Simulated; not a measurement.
# As2CO3: a trial structure relaxed

Where does this trial cell of As2CO3 go when cell and atoms are let free?

Method: DFT PBE, scalar-relativistic, plane waves, PAW.

2 further runs of the same task are left out: 1 that didn't finish, 1 set aside as unsound or not needed. Runs told in other sessions of the task aren't counted.

## (1) Starting point

The structure is tetragonal, space group P4/mmm (No. 123). The conventional cell has a = 3.761 Å, b = 3.761 Å, c = 7.377 Å, α = 90.00°, β = 90.00°, γ = 90.00°. Around As (site symmetry 4mm) lie 1 C at 1.57 Å. C (site symmetry 4/mmm) is surrounded by 2 As at 1.57 Å. O (site symmetry mmm) has 2 C at 1.88 Å and 2 O at 1.88 Å in its first shell of neighbours. O (site symmetry 4/mmm) is surrounded by 4 O at 1.88 Å.

Structure file:

```
CELL_PARAMETERS angstrom
3.76096 0.00000 0.00000
0.00000 3.76096 0.00000
0.00000 0.00000 7.37686
ATOMIC_POSITIONS crystal
As 0.50000 0.50000 0.21235
As 0.50000 0.50000 0.78765
C 0.50000 0.50000 0.00000
O 0.00000 0.50000 0.00000
O 0.50000 0.00000 0.00000
O 0.00000 0.00000 0.00000
```

Recipe of the guess: random cell by space group and Wyckoff sites (P4/mmm, No. 123). Lengths come from tabulated atomic sizes and are only a guess.

## (2) The guess as it stands, on a coarse mesh

File input.yaml:

```yaml
crystal:
  lattice:
    - [3.76096433, 0.0, 0.0]
    - [0.0, 3.76096433, 0.0]
    - [0.0, 0.0, 7.37685573]
  atoms:
    - { symbol: As, position: [0.5, 0.5, 0.2123492] }
    - { symbol: As, position: [0.5, 0.5, 0.7876508] }
    - { symbol: C, position: [0.5, 0.5, 0.0] }
    - { symbol: O, position: [0.0, 0.5, 0.0] }
    - { symbol: O, position: [0.5, 0.0, 0.0] }
    - { symbol: O, position: [0.0, 0.0, 0.0] }
basis:
  ecutwfc: 420
kpoints:
  mp_grid: { grid: [4, 4, 4] }
hamiltonian:
  xc: pbe
scf:
  occupations: { method: gaussian, width: 0.1 }
  lower_state_search: "off"
output:
  forces: true
  stress: true
  eigenvalues: true
```

Command:

```
$ dft run input.yaml --threads 1 --pin off --max-ram 2560MiB --backend cpu --events-out ev --progress --plain --runs-dir out
```

Log, cut to the lines that bear on the results:

```text
Warning: RAYON_NUM_THREADS=1 ignored (pool sized by the plan → 1); use --threads N
[...]
Pseudopotentials: kind: paw
Pseudopotential: As, paw, valence charge 15, recommended cutoff 420 eV (normal), As.paw
Pseudopotential: C, paw, valence charge 4, recommended cutoff 420 eV (normal), C.paw
Pseudopotential: O, paw, valence charge 6, recommended cutoff 420 eV (normal), O.paw
Functional definition: PBE
[...]
Crystal: 6 atoms, lattice volume = 104.345 Å³
Basis set: ecut = 420 eV, 2057 PW (Γ), exchange–correlation on 54×54×100 points (8 copies of the dense FFT grid, shifted against one another)
Bands: 32, of which v1, the nominal top of the filled ones, is band 26 counted from 1 (25 counted from 0)
Symmetry: 16 space group operations
[...]
SCF converged after 9 iterations
Free energy (F): -11645.683191 eV
[...]
E sigma→0 (E₀):  -11645.673183 eV
Entropy (-TS):   -0.020015 eV (-3.336 meV/atom)
Fermi energy:    5.541286 eV
[...]
--- Forces (eV/Å), atoms counted from 1 ---
  atom   1  As     0.00000000     0.00000000    12.74161205
  atom   2  As    -0.00000000     0.00000000   -12.74161205
  atom   3  C      0.00000000    -0.00000000     0.00000000
  atom   4  O      0.00000000     0.00000000     0.00000000
  atom   5  O      0.00000000    -0.00000000     0.00000000
  atom   6  O      0.00000000     0.00000000     0.00000000
[...]
--- Stress (GPa, compression-positive) ---
       17.908437       0.000000       0.000000
        0.000000      17.908437       0.000000
        0.000000       0.000000      61.114424
  P = ⅓ Tr σ = 32.3104 GPa (323.104 kbar)
--- Band table (eV; the first three rows and the last of 18) ---
[...]
```

Run time: 7.4 s. Hardware: 1 thread of Arm Neoverse N1, shared host; peak memory 0.36 GiB.

The probe gives pressure 32.3 GPa, largest force 12.74 eV/Å, gap on this mesh none (metal). A cheap, loose relaxation comes first.

## (3) Coarse relaxation

input.yaml, as its differences from that of step 2:

```diff
@@ -25 +25,6 @@
   eigenvalues: true
+relax:
+  adjacent_minimum: "off"
+  f_tol: 0.04
+  max_steps: 70
+  cell: { stress_tol: 0.4 }
```

Command:

```
$ dft run input.yaml --threads 1 --pin off --max-ram 2560MiB --backend cpu --events-out ev --progress --plain --runs-dir out
```

Log:

```text
Warning: RAYON_NUM_THREADS=1 ignored (pool sized by the plan → 1); use --threads N
Engine: dft, aarch64-unknown-linux-gnu
[... 5 set-up lines as earlier in the session ...]
  parameter kappa = 0.804
  parameter beta = 0.06672455060314922
  exchange = pbe_x(kappa = kappa, mu = beta*pi^2/3)
  correlation = pbe_c(beta = beta)
Crystal: 6 atoms, lattice volume = 104.345 Å³
Basis set: ecut = 420 eV, 2057 PW (Γ), exchange–correlation on 54×54×100 points (8 copies of the dense FFT grid, shifted against one another)
Bands: 32, of which v1, the nominal top of the filled ones, is band 26 counted from 1 (25 counted from 0)
[... 1 set-up line as earlier in the session ...]
Space group: P4/mmm (ITA 123), of the structure as read, at distance tolerance 4.7e-5 Å
k-points: 18 of 64
Non-local potential: As, projectors of the file, l = 0: 2, l = 1: 2, l = 2: 3, l = 3: 1
Non-local potential: C, projectors of the file, l = 0: 2, l = 1: 2, l = 2: 1
Non-local potential: O, projectors of the file, l = 0: 2, l = 1: 2, l = 2: 1
PAW form: soft (Blöchl's): semilocal exchange-correlation on the pseudo side does not see the compensation charge
PAW one-centre angular grid: As, 590 points (default); XC on 64 Gauss nodes
PAW one-centre angular grid: C, 110 points (default); XC on 64 Gauss nodes
PAW one-centre angular grid: O, 110 points (default); XC on 64 Gauss nodes
Initial density: superposition of atomic densities (neutral atoms: chi_scale 0, normalization atom), corrected by the library's trained network
Initial wavefunctions: pseudopotential atomic-orbital guess
Functional: x = pbe(κ = 0.804, μ = 0.2195149727645171), c = pbe(β = 0.06672455060314922)
SCF iter   1: F=—  HF=-11645.713367 eV  |F-HF|=—  |Δ(HF+E_count)|=         —  Δρ=1.71e-2  dr2=1.28e-1  ethr=1.77e-3  ⟨swp⟩=5.6  Hψ=2296  notcnv=0
preconditioner: auto → LDOS  [metal: Δε(μ)=0.030 eV  Ē_g=10.309 eV  σ=0.100 eV  W_gap=0.17  n_scr=28 (ndim 8)  ℏωp=20.6 eV  f_vac=0.269  D(μ)=4.09/eV (n_scr^D=38)  β→1.0]
SCF iter   2: F=—  HF=-11645.692030 eV  |F-HF|=—  |Δ(HF+E_count)|=   2.13e-2  Δρ=6.09e-3  dr2=5.39e-2  ethr=2.46e-4  ⟨swp⟩=2.0  Hψ=1087  notcnv=0  defer=12
SCF iter   3: F=—  HF=-11645.684599 eV  |F-HF|=—  |Δ(HF+E_count)|=   7.43e-3  Δρ=2.68e-3  dr2=9.10e-3  ethr=1.04e-4  ⟨swp⟩=2.1  Hψ=895  notcnv=0  defer=12
SCF iter   4: F=—  HF=-11645.683323 eV  |F-HF|=—  |Δ(HF+E_count)|=   1.28e-3  Δρ=6.81e-4  dr2=6.19e-4  ethr=1.75e-5  ⟨swp⟩=2.0  Hψ=759  notcnv=0  defer=12
SCF iter   5: F=—  HF=-11645.683342 eV  |F-HF|=—  |Δ(HF+E_count)|=   1.97e-5  Δρ=6.46e-4  dr2=4.40e-4  ethr=1.19e-6  ⟨swp⟩=2.1  Hψ=1028  notcnv=0  defer=12
SCF iter   6: F=—  HF=-11645.683280 eV  |F-HF|=—  |Δ(HF+E_count)|=   6.20e-5  Δρ=2.11e-4  dr2=4.56e-5  ethr=8.46e-7  ⟨swp⟩=2.0  Hψ=801  notcnv=0  defer=12
SCF iter   7: F=—  HF=-11645.683191 eV  |F-HF|=—  |Δ(HF+E_count)|=   8.94e-5  Δρ=6.21e-5  dr2=5.82e-6  ethr=8.76e-8  ⟨swp⟩=2.0  Hψ=808  notcnv=0  defer=12
SCF iter   8: F=—  HF=-11645.683190 eV  |F-HF|=—  |Δ(HF+E_count)|=   6.38e-7  Δρ=1.62e-5  dr2=3.36e-7  ethr=1.12e-8  ⟨swp⟩=2.7  Hψ=1054  notcnv=0  defer=12
SCF iter   9: F=-11645.683191 eV  HF=-11645.683191 eV  |F-HF|=1.32e-8  |Δ(HF+E_count)|=   1.52e-7  Δρ=3.95e-6  dr2=1.34e-8  ethr=1.92e-10  ⟨swp⟩=7.7  Hψ=2299  notcnv=0
SCF 1 converged in 9 iterations: F = -11645.683191 eV  dr2 = 1.34e-8
relax step   1: F+E_penalty+E_count = -11645.68319058 eV  Δ(F+E_penalty+E_count) = +0.000e0 eV  max|allowed force component| = 1.274e1 eV/Å  Δτ_max = 0.0000 Å  P = +32.310 GPa  Ω = 104.345 Å³  (9 SCF iters, dr2 threshold 1.00e-7 eV, accepted)
Crystal: 6 atoms, lattice volume = 113.061 Å³
Basis set: ecut = 420 eV, 2209 PW (Γ), exchange–correlation on 54×54×100 points (8 copies of the dense FFT grid, shifted against one another)
Initial density: handed on by an earlier stage of this run
Initial wavefunctions: those handed on with the density
iter 1 solved again at ethr=2.79e-3 eV; its pass at ethr=3.10e-3 eV (dr2=1.45e0 eV) is discarded
SCF iter   1: F=—  HF=-11648.641348 eV  |F-HF|=—  |Δ(HF+E_count)|=         —  Δρ=3.00e-2  dr2=1.45e0  ethr=2.79e-3  ⟨swp⟩=1.0  Hψ=3110  notcnv=0
preconditioner: auto → LDOS  [metal: Δε(μ)=0.049 eV  Ē_g=9.488 eV  σ=0.100 eV  W_gap=0.27  n_scr=28 (ndim 8)  ℏωp=19.8 eV  f_vac=0.258  D(μ)=5.40/eV (n_scr^D=46)  β→1.0]
SCF iter   2: F=—  HF=-11648.545332 eV  |F-HF|=—  |Δ(HF+E_count)|=   9.60e-2  Δρ=2.96e-2  dr2=1.55e0  ethr=2.79e-3  ⟨swp⟩=3.4  Hψ=1286  notcnv=0  defer=7
SCF iter   3: F=—  HF=-11648.279184 eV  |F-HF|=—  |Δ(HF+E_count)|=   2.66e-1  Δρ=4.65e-3  dr2=2.84e-2  ethr=2.79e-3  ⟨swp⟩=2.7  Hψ=981  notcnv=0  defer=10
SCF iter   4: F=—  HF=-11648.278057 eV  |F-HF|=—  |Δ(HF+E_count)|=   1.13e-3  Δρ=1.31e-3  dr2=2.68e-3  ethr=5.46e-5  ⟨swp⟩=2.3  Hψ=1061  notcnv=0  defer=10
SCF iter   5: F=—  HF=-11648.278423 eV  |F-HF|=—  |Δ(HF+E_count)|=   3.66e-4  Δρ=9.56e-4  dr2=1.35e-3  ethr=5.16e-6  ⟨swp⟩=2.0  Hψ=1038  notcnv=0  defer=10
SCF iter   6: F=—  HF=-11648.278223 eV  |F-HF|=—  |Δ(HF+E_count)|=   2.00e-4  Δρ=2.40e-4  dr2=4.50e-5  ethr=2.59e-6  ⟨swp⟩=3.0  Hψ=1055  notcnv=0  defer=10
SCF iter   7: F=—  HF=-11648.278182 eV  |F-HF|=—  |Δ(HF+E_count)|=   4.07e-5  Δρ=1.31e-4  dr2=1.67e-5  ethr=8.64e-8  ⟨swp⟩=2.0  Hψ=1043  notcnv=0  defer=10
SCF iter   8: F=—  HF=-11648.278184 eV  |F-HF|=—  |Δ(HF+E_count)|=   1.74e-6  Δρ=2.36e-5  dr2=1.14e-6  ethr=3.22e-8  ⟨swp⟩=3.0  Hψ=1054  notcnv=0  defer=10
SCF iter   9: F=-11648.278184 eV  HF=-11648.278184 eV  |F-HF|=3.82e-9  |Δ(HF+E_count)|=   2.32e-7  Δρ=7.28e-6  dr2=1.23e-7  ethr=1.15e-9  ⟨swp⟩=7.6  Hψ=2353  notcnv=0
SCF 2 converged in 9 iterations: F = -11648.278184 eV  dr2 = 1.23e-7
relax step   2: F+E_penalty+E_count = -11648.27818385 eV  Δ(F+E_penalty+E_count) = -2.595e0 eV  max|allowed force component| = 4.664e0 eV/Å  Δτ_max = 0.1307 Å  P = +9.700 GPa  Ω = 113.061 Å³  energy of the carried Pulay correction = -1.933e-2 eV  (9 SCF iters, dr2 threshold 6.00e-7 eV, accepted)
Crystal: 6 atoms, lattice volume = 120.114 Å³
Basis set: ecut = 420 eV, 2369 PW (Γ), exchange–correlation on 54×54×100 points (8 copies of the dense FFT grid, shifted against one another)
iter 1 solved again at ethr=6.30e-4 eV; its pass at ethr=3.10e-3 eV (dr2=3.28e-1 eV) is discarded
SCF iter   1: F=—  HF=-11648.808748 eV  |F-HF|=—  |Δ(HF+E_count)|=         —  Δρ=1.35e-2  dr2=3.33e-1  ethr=6.30e-4  ⟨swp⟩=1.0  Hψ=2862  notcnv=0
preconditioner: auto → LDOS  [metal: Δε(μ)=0.022 eV  Ē_g=9.108 eV  σ=0.100 eV  W_gap=0.12  n_scr=28 (ndim 8)  ℏωp=19.2 eV  f_vac=0.266  D(μ)=5.63/eV (n_scr^D=46)  β→1.0]
SCF iter   2: F=—  HF=-11648.789938 eV  |F-HF|=—  |Δ(HF+E_count)|=   1.88e-2  Δρ=1.41e-2  dr2=3.83e-1  ethr=6.30e-4  ⟨swp⟩=3.2  Hψ=1015  notcnv=0  defer=2
SCF iter   3: F=—  HF=-11648.725137 eV  |F-HF|=—  |Δ(HF+E_count)|=   6.48e-2  Δρ=2.31e-3  dr2=8.92e-3  ethr=6.30e-4  ⟨swp⟩=2.5  Hψ=992  notcnv=0  defer=7
SCF iter   4: F=—  HF=-11648.724376 eV  |F-HF|=—  |Δ(HF+E_count)|=   7.61e-4  Δρ=7.36e-4  dr2=1.13e-3  ethr=1.72e-5  ⟨swp⟩=2.1  Hψ=747  notcnv=0  defer=7
SCF iter   5: F=—  HF=-11648.724472 eV  |F-HF|=—  |Δ(HF+E_count)|=   9.63e-5  Δρ=3.86e-4  dr2=2.45e-4  ethr=2.16e-6  ⟨swp⟩=2.0  Hψ=1018  notcnv=0  defer=7
SCF iter   6: F=—  HF=-11648.724485 eV  |F-HF|=—  |Δ(HF+E_count)|=   1.29e-5  Δρ=9.64e-5  dr2=6.66e-6  ethr=4.70e-7  ⟨swp⟩=2.0  Hψ=1040  notcnv=0  defer=7
SCF iter   7: F=—  HF=-11648.724493 eV  |F-HF|=—  |Δ(HF+E_count)|=   7.45e-6  Δρ=6.68e-5  dr2=4.83e-6  ethr=1.28e-8  ⟨swp⟩=2.0  Hψ=1057  notcnv=0  defer=7
SCF iter   8: F=-11648.724491 eV  HF=-11648.724491 eV  |F-HF|=2.76e-8  |Δ(HF+E_count)|=   1.24e-6  Δρ=1.31e-5  dr2=2.75e-7  ethr=1.15e-9  ⟨swp⟩=4.6  Hψ=2423  notcnv=0
SCF 3 converged in 8 iterations: F = -11648.724491 eV  dr2 = 2.75e-7
relax step   3: F+E_penalty+E_count = -11648.72449131 eV  Δ(F+E_penalty+E_count) = -4.463e-1 eV  max|allowed force component| = 1.775e0 eV/Å  Δτ_max = 0.0164 Å  P = +1.673 GPa  Ω = 120.114 Å³  energy of the carried Pulay correction = -3.388e-2 eV  (8 SCF iters, dr2 threshold 6.00e-7 eV, accepted)
[... from here on, the SCF cycles and remarks between the steps are left out ...]
relax step   4: F+E_penalty+E_count = -11648.92552323 eV  Δ(F+E_penalty+E_count) = -2.010e-1 eV  max|allowed force component| = 6.883e-1 eV/Å  Δτ_max = 0.1014 Å  P = -0.884 GPa  Ω = 115.385 Å³  energy of the carried Pulay correction = -2.423e-2 eV  (9 SCF iters, dr2 threshold 6.00e-7 eV, accepted)
relax step   5: F+E_penalty+E_count = -11649.13695404 eV  Δ(F+E_penalty+E_count) = -2.114e-1 eV  max|allowed force component| = 5.163e-1 eV/Å  Δτ_max = 0.1466 Å  P = -0.700 GPa  Ω = 105.092 Å³  energy of the carried Pulay correction = -1.720e-3 eV  (10 SCF iters, dr2 threshold 6.00e-7 eV, accepted)
relax step   6: F+E_penalty+E_count = -11649.34378704 eV  Δ(F+E_penalty+E_count) = -2.068e-1 eV  max|allowed force component| = 7.637e-1 eV/Å  Δτ_max = 0.1400 Å  P = +0.580 GPa  Ω = 96.576 Å³  energy of the carried Pulay correction = +1.864e-2 eV  (8 SCF iters, dr2 threshold 6.00e-7 eV, accepted)
relax step   7: F+E_penalty+E_count = -11649.44412961 eV  Δ(F+E_penalty+E_count) = -1.003e-1 eV  max|allowed force component| = 6.163e-1 eV/Å  Δτ_max = 0.1427 Å  P = +3.922 GPa  Ω = 89.181 Å³  energy of the carried Pulay correction = +3.779e-2 eV  (8 SCF iters, dr2 threshold 6.00e-7 eV, accepted)
relax step   8: F+E_penalty+E_count = -11649.47073311 eV  Δ(F+E_penalty+E_count) = -2.660e-2 eV  max|allowed force component| = 2.950e-1 eV/Å  Δτ_max = 0.0285 Å  P = -0.717 GPa  Ω = 94.039 Å³  energy of the carried Pulay correction = +2.505e-2 eV  (7 SCF iters, dr2 threshold 6.00e-7 eV, accepted)
relax step   9: F+E_penalty+E_count = -11649.48915944 eV  Δ(F+E_penalty+E_count) = -1.843e-2 eV  max|allowed force component| = 2.466e-1 eV/Å  Δτ_max = 0.0160 Å  P = -0.316 GPa  Ω = 92.735 Å³  energy of the carried Pulay correction = +2.841e-2 eV  (6 SCF iters, dr2 threshold 6.00e-7 eV, accepted)
relax step  10: F+E_penalty+E_count = -11649.50504054 eV  Δ(F+E_penalty+E_count) = -1.588e-2 eV  max|allowed force component| = 2.028e-2 eV/Å  Δτ_max = 0.0502 Å  P = +0.134 GPa  Ω = 90.883 Å³  energy of the carried Pulay correction = +3.325e-2 eV  (7 SCF iters, dr2 threshold 6.00e-7 eV, accepted)
Basis set: ecut = 420 eV, 1773 PW (Γ), exchange–correlation on 54×54×90 points (8 copies of the dense FFT grid, shifted against one another)
Initial wavefunctions: pseudopotential atomic-orbital guess (no wavefunctions were taken with the density)
iter 1 solved again at ethr=1.46e-7 eV; its pass at ethr=3.10e-3 eV (dr2=7.60e-5 eV) is discarded
SCF iter   1: F=—  HF=-11649.489541 eV  |F-HF|=—  |Δ(HF+E_count)|=         —  Δρ=6.08e-4  dr2=4.89e-5  ethr=1.46e-7  ⟨swp⟩=2.9  Hψ=3484  notcnv=0
preconditioner: auto → LDOS  [metal: Δε(μ)=0.095 eV  Ē_g=9.637 eV  σ=0.100 eV  W_gap=0.46  n_scr=20 (ndim 8)  ℏωp=22.0 eV  f_vac=0.091  D(μ)=3.50/eV (n_scr^D=36)  β→1.0]
SCF iter   2: F=—  HF=-11649.489534 eV  |F-HF|=—  |Δ(HF+E_count)|=   6.32e-6  Δρ=2.00e-4  dr2=3.30e-5  ethr=9.41e-8  ⟨swp⟩=2.1  Hψ=914  notcnv=0
SCF iter   3: F=—  HF=-11649.489530 eV  |F-HF|=—  |Δ(HF+E_count)|=   4.64e-6  Δρ=3.52e-5  dr2=5.60e-7  ethr=6.35e-8  ⟨swp⟩=2.6  Hψ=993  notcnv=0
SCF iter   4: F=—  HF=-11649.489530 eV  |F-HF|=—  |Δ(HF+E_count)|=   4.15e-7  Δρ=2.18e-5  dr2=6.18e-7  ethr=1.08e-9  ⟨swp⟩=2.0  Hψ=1044  notcnv=0
SCF iter   5: F=—  HF=-11649.489530 eV  |F-HF|=—  |Δ(HF+E_count)|=   1.36e-7  Δρ=6.28e-6  dr2=3.85e-8  ethr=1.08e-9  ⟨swp⟩=2.0  Hψ=856  notcnv=0
SCF iter   6: F=-11649.489530 eV  HF=-11649.489530 eV  |F-HF|=1.51e-9  |Δ(HF+E_count)|=   3.88e-9  Δρ=1.51e-6  dr2=1.50e-9  ethr=7.38e-12  ⟨swp⟩=2.3  Hψ=2193  notcnv=0
SCF 11 converged in 6 iterations: F = -11649.489530 eV  dr2 = 1.50e-9
relax step  11: F+E_penalty+E_count = -11649.48952985 eV  Δ(F+E_penalty+E_count) = +1.551e-2 eV  max|allowed force component| = 2.240e-2 eV/Å  Δτ_max = 0.0000 Å  P = -0.187 GPa  Ω = 90.883 Å³  stress off target by 2.39e-1 GPa  SCF on the basis re-selected at this cell (its energy is not comparable with the rows above)  (6 SCF iters)
basis re-selected at this cell: Δ(F+E_penalty+E_count) = +1.551e-2 eV, ΔP = -0.322 GPa vs the last step (what re-selecting the basis moved, of the pressure what is left beyond the Pulay correction that the steps carried, after the strain that the cell walked since its last selection, with what the two solves' SCF thresholds leave and, on support functions, any second-order correction that the steps lacked; it is no measure of the basis error at this ecutwfc). The dense FFT grid was sized anew with the basis: this SCF ran on 27×27×45 points, the steps before it on 27×27×50, so part of this shift can come from that change (see relax.cell in the input reference). This SCF's stress stands 2.39e-1 GPa from its target on what of the cell is left free (relax.cell.stress_tol is 4.00e-1 GPa) and its largest allowed force component is 2.24e-2 eV/Å (relax.f_tol is 4.00e-2 eV/Å): within both
SCF converged after 6 iterations
Free energy (F): -11649.489530 eV
Harris-Foulkes:  -11649.489530 eV  (|F-HF|=1.51e-9)
Internal energy: -11649.472040 eV  (E = F + TS)
E sigma→0 (E₀):  -11649.480785 eV
Entropy (-TS):   -0.017489 eV (-2.915 meV/atom)
Fermi energy:    6.187333 eV
--- Per-component energies (eV) ---
  E_band       = -643.313637
  E_kinetic    = 792.670047
  E_local      = -5374.721959  (includes V_loc(G=0)·N_el)
  E_nonlocal   = -1169.431885
  E_hartree    = 2618.163982
  E_xc         = -419.833363
  E_vxc        = -489.662752  (∫ρ·V_xc dr)
  E_paw        = -4234.929666  (= ΣΔE_a)
  E_vpaw       = 361.497878  (= ΣTr[D̂ρ^β])
  E_aug_tail   = 0.006496  (compensation charges beyond the density's cutoff)
  E_ewald      = -3861.395692
  E_smearing   = -0.017489  (= −TS)
  E_closure    = -0.000000  (closes the sum)
  Σ components = -11649.489530   (vs F -11649.489530, Δ=0.00e0)
--- Forces (eV/Å), atoms counted from 1 ---
  atom   1  As    -0.00000000     0.00000000    -0.02239688
  atom   2  As     0.00000000    -0.00000000     0.02239688
  atom   3  C      0.00000000     0.00000000     0.00000000
  atom   4  O      0.00000000    -0.00000000     0.00000000
  atom   5  O      0.00000000     0.00000000     0.00000000
  atom   6  O      0.00000000     0.00000000     0.00000000
  max |Σ_I F_I| component: 1.03e-29 eV/Å
--- Stress (GPa, compression-positive) ---
       -0.238854      -0.000000      -0.000000
       -0.000000      -0.238854       0.000000
       -0.000000       0.000000      -0.084438
  P = ⅓ Tr σ = -0.1874 GPa (-1.874 kbar)
--- Band table (eV; the first three rows and the last of 18) ---
  k-point 0: bands = ["-30.1055", "-30.0439", "-30.0439", "-30.0380", "-30.0370", "-30.0340", "-30.0333", "-30.0067", "-30.0067", "-29.9931", "-15.2232", "-11.4611", "-9.1591", "-5.8335", "-4.9775", "-2.3071", "-2.3071", "-1.9447", "1.1481", "1.1481", "2.2740", "3.6051", "4.4114", "6.4626", "6.4626", "6.5908", "6.9199", "7.6884", "7.6884", "9.4410", "9.4410", "11.4589"]
  k-point 1: bands = ["-30.1052", "-30.0436", "-30.0436", "-30.0380", "-30.0370", "-30.0340", "-30.0333", "-30.0070", "-30.0070", "-29.9934", "-15.2220", "-11.4611", "-9.1483", "-6.1681", "-4.6226", "-2.3040", "-2.3040", "-1.5362", "1.1502", "1.1502", "1.6591", "3.5596", "3.6015", "6.1727", "6.1727", "6.3724", "8.0899", "8.0899", "8.9165", "9.4559", "9.4559", "11.7354"]
  k-point 2: bands = ["-30.1049", "-30.0434", "-30.0434", "-30.0379", "-30.0370", "-30.0340", "-30.0333", "-30.0072", "-30.0072", "-29.9937", "-15.2208", "-11.4610", "-9.1371", "-6.3860", "-4.4012", "-2.3011", "-2.3011", "-0.7252", "0.5072", "1.1533", "1.1533", "3.2654", "3.5972", "5.9703", "5.9703", "6.3555", "8.4043", "8.4043", "9.4771", "9.4771", "10.7279", "12.6140"]
  k-point 17: bands = ["-30.1039", "-30.0441", "-30.0441", "-30.0381", "-30.0344", "-30.0343", "-30.0308", "-30.0077", "-30.0077", "-29.9925", "-12.6516", "-12.6516", "-11.8379", "-7.9054", "-5.4726", "-0.4453", "0.5778", "1.8258", "1.8258", "3.5465", "3.9899", "4.2199", "4.4771", "4.7455", "4.7455", "5.3228", "5.3228", "5.4591", "5.4591", "7.0070", "8.2945", "8.2945"]
--- Relaxed structure (10 steps of the walk, 10 accepted, 1 SCFs on fresh bases) ---
  F+E_penalty+E_count = -11649.48952985 eV   max|allowed force component| = 2.240e-2 eV/Å   (the final SCF, on the basis selected at the relaxed cell)
  cell:  # Å, volume = 90.8825 Å³
    - [3.7551315129162095, 9.231403004084072e-34, 7.213951882298404e-32]
    - [6.461982102858851e-33, 3.7551315129162095, 1.7693522424494473e-33]
    - [1.4149636330903489e-31, 3.47045467142241e-33, 6.445104760295083]
  atoms:
    - { symbol: As, position: [0.5, 0.5, 0.309345939728863] }
    - { symbol: As, position: [0.5, 0.5, 0.6906540602711372] }
    - { symbol: C, position: [0.5, 0.5, 7.900309389400064e-35] }
    - { symbol: O, position: [-3.270906711349684e-33, 0.5, -1.8533772285287696e-34] }
    - { symbol: O, position: [0.5, 3.443648726330743e-34, 9.287282810602771e-35] }
    - { symbol: O, position: [-5.7630492508714405e-34, -1.8427442163047725e-33, -1.4454438693514907e-34] }
```

Wall time 91 s (1 thread of Arm Neoverse N1, shared host); peak memory 0.37 GiB.

Relaxation path:

| step | energy from step 1 (eV/cell) | largest force component (eV/Å) | pressure (GPa) | volume (Å³) |
| --- | --- | --- | --- | --- |
| 1 | 0.0000 | 12.7416 | 32.31 | 104.34 |
| 2 | -2.5950 | 4.6640 | 9.70 | 113.06 |
| 3 | -3.0413 | 1.7751 | 1.67 | 120.11 |
| 4 | -3.2423 | 0.6883 | -0.88 | 115.38 |
| 5 | -3.4538 | 0.5163 | -0.70 | 105.09 |
| 6 | -3.6606 | 0.7637 | 0.58 | 96.58 |
| 7 | -3.7609 | 0.6163 | 3.92 | 89.18 |
| 8 | -3.7875 | 0.2950 | -0.72 | 94.04 |
| 9 | -3.8060 | 0.2466 | -0.32 | 92.74 |
| 10 | -3.8219 | 0.0203 | 0.13 | 90.88 |
| 11 | -3.8063 | 0.0224 | -0.19 | 90.88 |

Step 1 is the start. Step 11 repeats the geometry before it on a plane-wave basis chosen anew for that cell, so its energy need not be comparable with the rows above.

|  | before | after | change |
| --- | --- | --- | --- |
| a (Å) | 3.761 | 3.755 | -0.2 % |
| b (Å) | 3.761 | 3.755 | -0.2 % |
| c (Å) | 7.377 | 6.445 | -12.6 % |
| volume (Å³/atom) | 17.39 | 15.15 | -12.9 % |
| shortest distance (Å) | 1.566 | 1.878 | +19.9 % |
| space group (0.01 Å) | P4/mmm | P4/mmm | same |

Forces and stress were held to the start's 16 operations: a distortion of lower symmetry was not tested.

[end of part 1 of 2]
